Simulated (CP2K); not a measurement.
# PBE0/TZV2P-MOLOPT-PBE0-GTH (core potential) run of GeH2Cl2O (SMILES [OH][GeH]([Cl])[Cl])

Aim: the energy change on altering one bond length of GeH2Cl2O at PBE0/TZV2P-MOLOPT-PBE0-GTH (core potential), from 2 runs. 

Program for the calculation: CP2K 2026.2.

## 1. The structure to begin with

GeH2Cl2O: 6 atoms, total charge 0, spin state singlet. As SMILES, `[OH][GeH]([Cl])[Cl]`. The coordinates come from a PBE0-D4/def2-TZVP relaxation. This is one conformer, not always the lowest.

Bond lengths: O1–Ge2 1.752 Å, Ge2–Cl3 2.137 Å, Ge2–Cl4 2.137 Å, O1–H5 0.961 Å, Ge2–H6 1.521 Å. Angles: O1–Ge2–Cl3 109.7°, O1–Ge2–Cl4 109.7°, Cl3–Ge2–Cl4 106.8°, O1–Ge2–H6 108.2°, Cl3–Ge2–H6 111.2°, Cl4–Ge2–H6 111.3°, Ge2–O1–H5 113.6°.

## 2. The energy at PBE0/TZV2P-MOLOPT-PBE0-GTH (core potential)

molecule.xyz

```xyz
6

O     -0.161000     1.291000    -0.614200
Ge    -0.065400    -0.148800     0.378900
Cl     1.948500    -0.862600     0.421700
Cl    -1.252400    -1.700600    -0.487400
H      0.126400     1.152000    -1.521000
H     -0.554000     0.204900     1.775700
```

run.inp

```
&GLOBAL
   PROJECT_NAME run
   RUN_TYPE ENERGY
   PRINT_LEVEL MEDIUM
&END GLOBAL

&FORCE_EVAL
   METHOD QS
   &DFT
      BASIS_SET_FILE_NAME BASIS_MOLOPT_UZH
      BASIS_SET_FILE_NAME BASIS_ADMM_UZH
      POTENTIAL_FILE_NAME POTENTIAL_UZH
      ! Quickstep
      &QS
         METHOD GPW
         EPS_DEFAULT 1.0E-10
      &END QS
      ! real-space grids
      &MGRID
         CUTOFF 400
         REL_CUTOFF 50
         NGRIDS 4
      &END MGRID
      ! cluster boundary conditions
      &POISSON
         PERIODIC NONE
         POISSON_SOLVER MULTIPOLE
      &END POISSON
      &SCF
         SCF_GUESS ATOMIC
         EPS_SCF 1.0E-06
         MAX_SCF 80
         ADDED_MOS 3
         &DIAGONALIZATION
            ALGORITHM STANDARD
         &END DIAGONALIZATION
         &MIXING
            METHOD DIRECT_P_MIXING
            ALPHA 0.4
         &END MIXING
      &END SCF
      ! functional
      &XC
         &XC_FUNCTIONAL
            &PBE
               SCALE_X 0.75
               SCALE_C 1.0
            &END PBE
         &END XC_FUNCTIONAL
         &HF
            FRACTION 0.25
            &SCREENING
               EPS_SCHWARZ 1.0E-09
            &END SCREENING
            &MEMORY
               MAX_MEMORY 1050
            &END MEMORY
         &END HF
      &END XC
      &AUXILIARY_DENSITY_MATRIX_METHOD
         ADMM_TYPE ADMMS
         EXCH_CORRECTION_FUNC PBEX
      &END AUXILIARY_DENSITY_MATRIX_METHOD
      ! extra output
      &PRINT
         &MOMENTS
            PERIODIC F
            REFERENCE COM
            MAX_MOMENT 1
         &END MOMENTS
         &MO ON
            ENERGIES T
            OCCUPATION_NUMBERS T
            NDIGITS 6
            &EACH
               QS_SCF 0
            &END EACH
            ADD_LAST NUMERIC
         &END MO
         &HIRSHFELD OFF
         &END HIRSHFELD
      &END PRINT
   &END DFT
   ! structure
   &SUBSYS
      &CELL
         ABC 10.2 10 10.3
         PERIODIC NONE
      &END CELL
      &TOPOLOGY
         COORD_FILE_NAME molecule.xyz
         COORD_FILE_FORMAT XYZ
         &CENTER_COORDINATES
         &END CENTER_COORDINATES
      &END TOPOLOGY
      &KIND O
         BASIS_SET ORB TZV2P-MOLOPT-PBE0-GTH-q6
         BASIS_SET AUX_FIT admm-tzp-q6
         POTENTIAL GTH-PBE0-q6
      &END KIND
      &KIND Ge
         BASIS_SET ORB TZV2P-MOLOPT-PBE0-GTH-q4
         BASIS_SET AUX_FIT admm-tzp-q4
         POTENTIAL GTH-PBE0-q4
      &END KIND
      &KIND Cl
         BASIS_SET ORB TZV2P-MOLOPT-PBE0-GTH-q7
         BASIS_SET AUX_FIT admm-tzp-q7
         POTENTIAL GTH-PBE0-q7
      &END KIND
      &KIND H
         BASIS_SET ORB TZV2P-MOLOPT-PBE0-GTH-q1
         BASIS_SET AUX_FIT admm-tzp-q1
         POTENTIAL GTH-PBE0-q1
      &END KIND
   &END SUBSYS
&END FORCE_EVAL
```

Started as:

```sh
$ OMP_NUM_THREADS=1 cp2k.psmp run.inp > run.out
```

Standard output:

```text
CP2K| version string:                                       CP2K version 2026.2
[...]
 GLOBAL| Method name                                                        CP2K
[...]
 GLOBAL| Run type                                                         ENERGY
[...]
 DFT| Spin restricted Kohn-Sham (RKS) calculation                            RKS
 DFT| Multiplicity                                                             1
[...]
 DFT| Charge                                                                   0
[...]
 FUNCTIONAL| PBE:
 QS| Method:                                                                 GPW
[...]
 QS| Density cutoff [a.u.]:                                                200.0
[...]
 QS| Relative density cutoff [a.u.]:                                        25.0
[...]
                             - Atoms:                                          6
[...]
                             - Spherical basis functions:                    144
[...]
 Number of electrons:                                                         26
[...]
     1 P_Mix/Diag. 0.40E+00    3.9     4.28440410       -47.9404616220 -4.79E+01
[...]
    17 DIIS/Diag.  0.10E-05    2.5     0.00000071       -51.1859222262 -1.09E-11
  *** SCF run converged in    17 steps ***
[...]
  Overlap energy of the core charge distribution:               0.00000079900746
  Self energy of the core charge distribution:               -119.39014550526450
  Core Hamiltonian energy:                                     30.14597879027365
  Hartree energy:                                              49.27886965787005
  Exchange-correlation energy:                                 -8.65190393792509
  Hartree-Fock Exchange energy:                                -2.56872203013962
  Total energy:                                               -51.18592222617806
[...]
                     Mulliken Population Analysis
 #  Atom  Element  Kind  Atomic population                           Net charge
       1     O        1          6.490627                             -0.490627
       2     Ge       2          2.935452                              1.064548
       3     Cl       3          7.361535                             -0.361535
       4     Cl       3          7.362518                             -0.362518
       5     H        4          0.851414                              0.148586
       6     H        4          0.998454                              0.001546
 # Total charge                             26.000000                  0.000000
[...]
  Dipole moment [Debye]
    X= -0.1670459E+00 Y=  0.5634010E+00 Z=  0.6973891E-01  Total=      0.5917673
 ENERGY| Total FORCE_EVAL ( QS ) energy [hartree]            -51.185922226178057
[...]
```

Run time: 45 s. Hardware: 1 thread of Arm Neoverse V1, shared host; peak memory 0.96 GiB.

## 3. The distorted shape

mol.inp

```
&FORCE_EVAL
  METHOD QS
  &DFT
    BASIS_SET_FILE_NAME BASIS_MOLOPT_UZH
    BASIS_SET_FILE_NAME BASIS_ADMM_UZH
    POTENTIAL_FILE_NAME POTENTIAL_UZH
    ! Quickstep
    &QS
      METHOD GPW
      EPS_DEFAULT 1.0E-10
    &END QS
    &MGRID
      CUTOFF 400
      REL_CUTOFF 50
      NGRIDS 4
    &END MGRID
    ! cluster boundary conditions
    &POISSON
      PERIODIC NONE
      POISSON_SOLVER MULTIPOLE
    &END POISSON
    &SCF
      SCF_GUESS ATOMIC
      EPS_SCF 1.0E-06
      MAX_SCF 100
      ADDED_MOS 10
      &DIAGONALIZATION
        ALGORITHM STANDARD
      &END DIAGONALIZATION
      &MIXING
        METHOD DIRECT_P_MIXING
        ALPHA 0.4
      &END MIXING
    &END SCF
    ! functional
    &XC
      &XC_FUNCTIONAL
        &PBE
          SCALE_X 0.75
          SCALE_C 1.0
        &END PBE
      &END XC_FUNCTIONAL
      ! exact exchange
      &HF
        FRACTION 0.25
        &SCREENING
          EPS_SCHWARZ 1.0E-09
        &END SCREENING
        &MEMORY
          MAX_MEMORY 1050
        &END MEMORY
      &END HF
    &END XC
    &AUXILIARY_DENSITY_MATRIX_METHOD
      ADMM_TYPE ADMMS
      EXCH_CORRECTION_FUNC PBEX
    &END AUXILIARY_DENSITY_MATRIX_METHOD
    ! extra output
    &PRINT
      &MOMENTS
        PERIODIC F
        REFERENCE COM
        MAX_MOMENT 1
      &END MOMENTS
      &MO ON
        ENERGIES T
        OCCUPATION_NUMBERS T
        NDIGITS 6
        &EACH
          QS_SCF 0
        &END EACH
        ADD_LAST NUMERIC
      &END MO
      &HIRSHFELD OFF
      &END HIRSHFELD
    &END PRINT
  &END DFT
  &SUBSYS
    ! box in angstrom
    &CELL
      ABC 11.2 10 10.3
      PERIODIC NONE
    &END CELL
    &COORD
      O     -1.167923     1.647890    -0.635599
      Ge    -1.072323     0.208090     0.357501
      Cl     1.948500    -0.862600     0.421700
      Cl    -2.259323    -1.343710    -0.508799
      H     -0.880523     1.508890    -1.542399
      H     -1.560923     0.561790     1.754301
    &END COORD
    &TOPOLOGY
      &CENTER_COORDINATES
      &END CENTER_COORDINATES
    &END TOPOLOGY
    &KIND O
      BASIS_SET ORB TZV2P-MOLOPT-PBE0-GTH-q6
      BASIS_SET AUX_FIT admm-tzp-q6
      POTENTIAL GTH-PBE0-q6
    &END KIND
    &KIND Ge
      BASIS_SET ORB TZV2P-MOLOPT-PBE0-GTH-q4
      BASIS_SET AUX_FIT admm-tzp-q4
      POTENTIAL GTH-PBE0-q4
    &END KIND
    &KIND Cl
      BASIS_SET ORB TZV2P-MOLOPT-PBE0-GTH-q7
      BASIS_SET AUX_FIT admm-tzp-q7
      POTENTIAL GTH-PBE0-q7
    &END KIND
    &KIND H
      BASIS_SET ORB TZV2P-MOLOPT-PBE0-GTH-q1
      BASIS_SET AUX_FIT admm-tzp-q1
      POTENTIAL GTH-PBE0-q1
    &END KIND
  &END SUBSYS
&END FORCE_EVAL
&GLOBAL
  PROJECT_NAME mol
  RUN_TYPE ENERGY
  PRINT_LEVEL MEDIUM
&END GLOBAL
```

Started as:

```sh
$ OMP_NUM_THREADS=1 cp2k.psmp mol.inp > mol.out
```

Standard output:

```text
CP2K| version string:                                       CP2K version 2026.2
[...]
 GLOBAL| Method name                                                        CP2K
[...]
 GLOBAL| Run type                                                         ENERGY
[...]
 DFT| Spin restricted Kohn-Sham (RKS) calculation                            RKS
 DFT| Multiplicity                                                             1
[...]
 DFT| Charge                                                                   0
[...]
 FUNCTIONAL| PBE:
 QS| Method:                                                                 GPW
[...]
 QS| Density cutoff [a.u.]:                                                200.0
[...]
 QS| Relative density cutoff [a.u.]:                                        25.0
[...]
                             - Atoms:                                          6
[...]
                             - Spherical basis functions:                    144
[...]
 Number of electrons:                                                         26
[...]
     1 P_Mix/Diag. 0.40E+00    4.3     3.00355504       -48.4709559018 -4.85E+01
[...]
    20 DIIS/Diag.  0.26E-06    2.9     0.00000044       -51.0890871601 -9.81E-13
  *** SCF run converged in    20 steps ***
[...]
  Overlap energy of the core charge distribution:               0.00000078460192
  Self energy of the core charge distribution:               -119.39014550526450
  Core Hamiltonian energy:                                     29.86099349024157
  Hartree energy:                                              49.51300695265640
  Exchange-correlation energy:                                 -8.54646064309114
  Hartree-Fock Exchange energy:                                -2.52648223927628
  Total energy:                                               -51.08908716013203
[...]
                     Mulliken Population Analysis
 #  Atom  Element  Kind  Atomic population                           Net charge
       1     O        1          6.445044                             -0.445044
       2     Ge       2          3.052990                              0.947010
       3     Cl       3          7.406608                             -0.406608
       4     Cl       3          7.290372                             -0.290372
       5     H        4          0.835481                              0.164519
       6     H        4          0.969505                              0.030495
 # Total charge                             26.000000                  0.000000
[...]
  Dipole moment [Debye]
    X= -0.4677494E+01 Y=  0.1933613E+01 Z= -0.3713079E+00  Total=      5.0750058
 ENERGY| Total FORCE_EVAL ( QS ) energy [hartree]            -51.089087160132031
[...]
```

It took 61 s on 1 thread of Arm Neoverse V1, shared host; peak memory 1 GiB.

## 4. Summary of results

Level: PBE0/TZV2P-MOLOPT-PBE0-GTH (core potential).

```
                                                           quantity         value
                                          first shape: total energy  -51.18592 Eh
                                         first shape: dipole moment        0.59 D
                                           first shape: HOMO energy      -9.20 eV
                                           first shape: LUMO energy      -1.05 eV
                                         first shape: HOMO–LUMO gap       8.15 eV
                                      distorted shape: total energy  -51.08909 Eh
                                     distorted shape: dipole moment        5.08 D
                                       distorted shape: HOMO energy      -7.70 eV
                                       distorted shape: LUMO energy      -4.58 eV
                                     distorted shape: HOMO–LUMO gap       3.12 eV
energy change with the Ge2–Cl3 bond stretched from 2.137 to 3.206 Å      2.635 eV
```

**Reading.** With the Ge2–Cl3 bond stretched from 2.137 to 3.206 Å the energy rises by 2.64 eV (61 kcal/mol). A restricted reference can't describe the breaking bond well at this length.
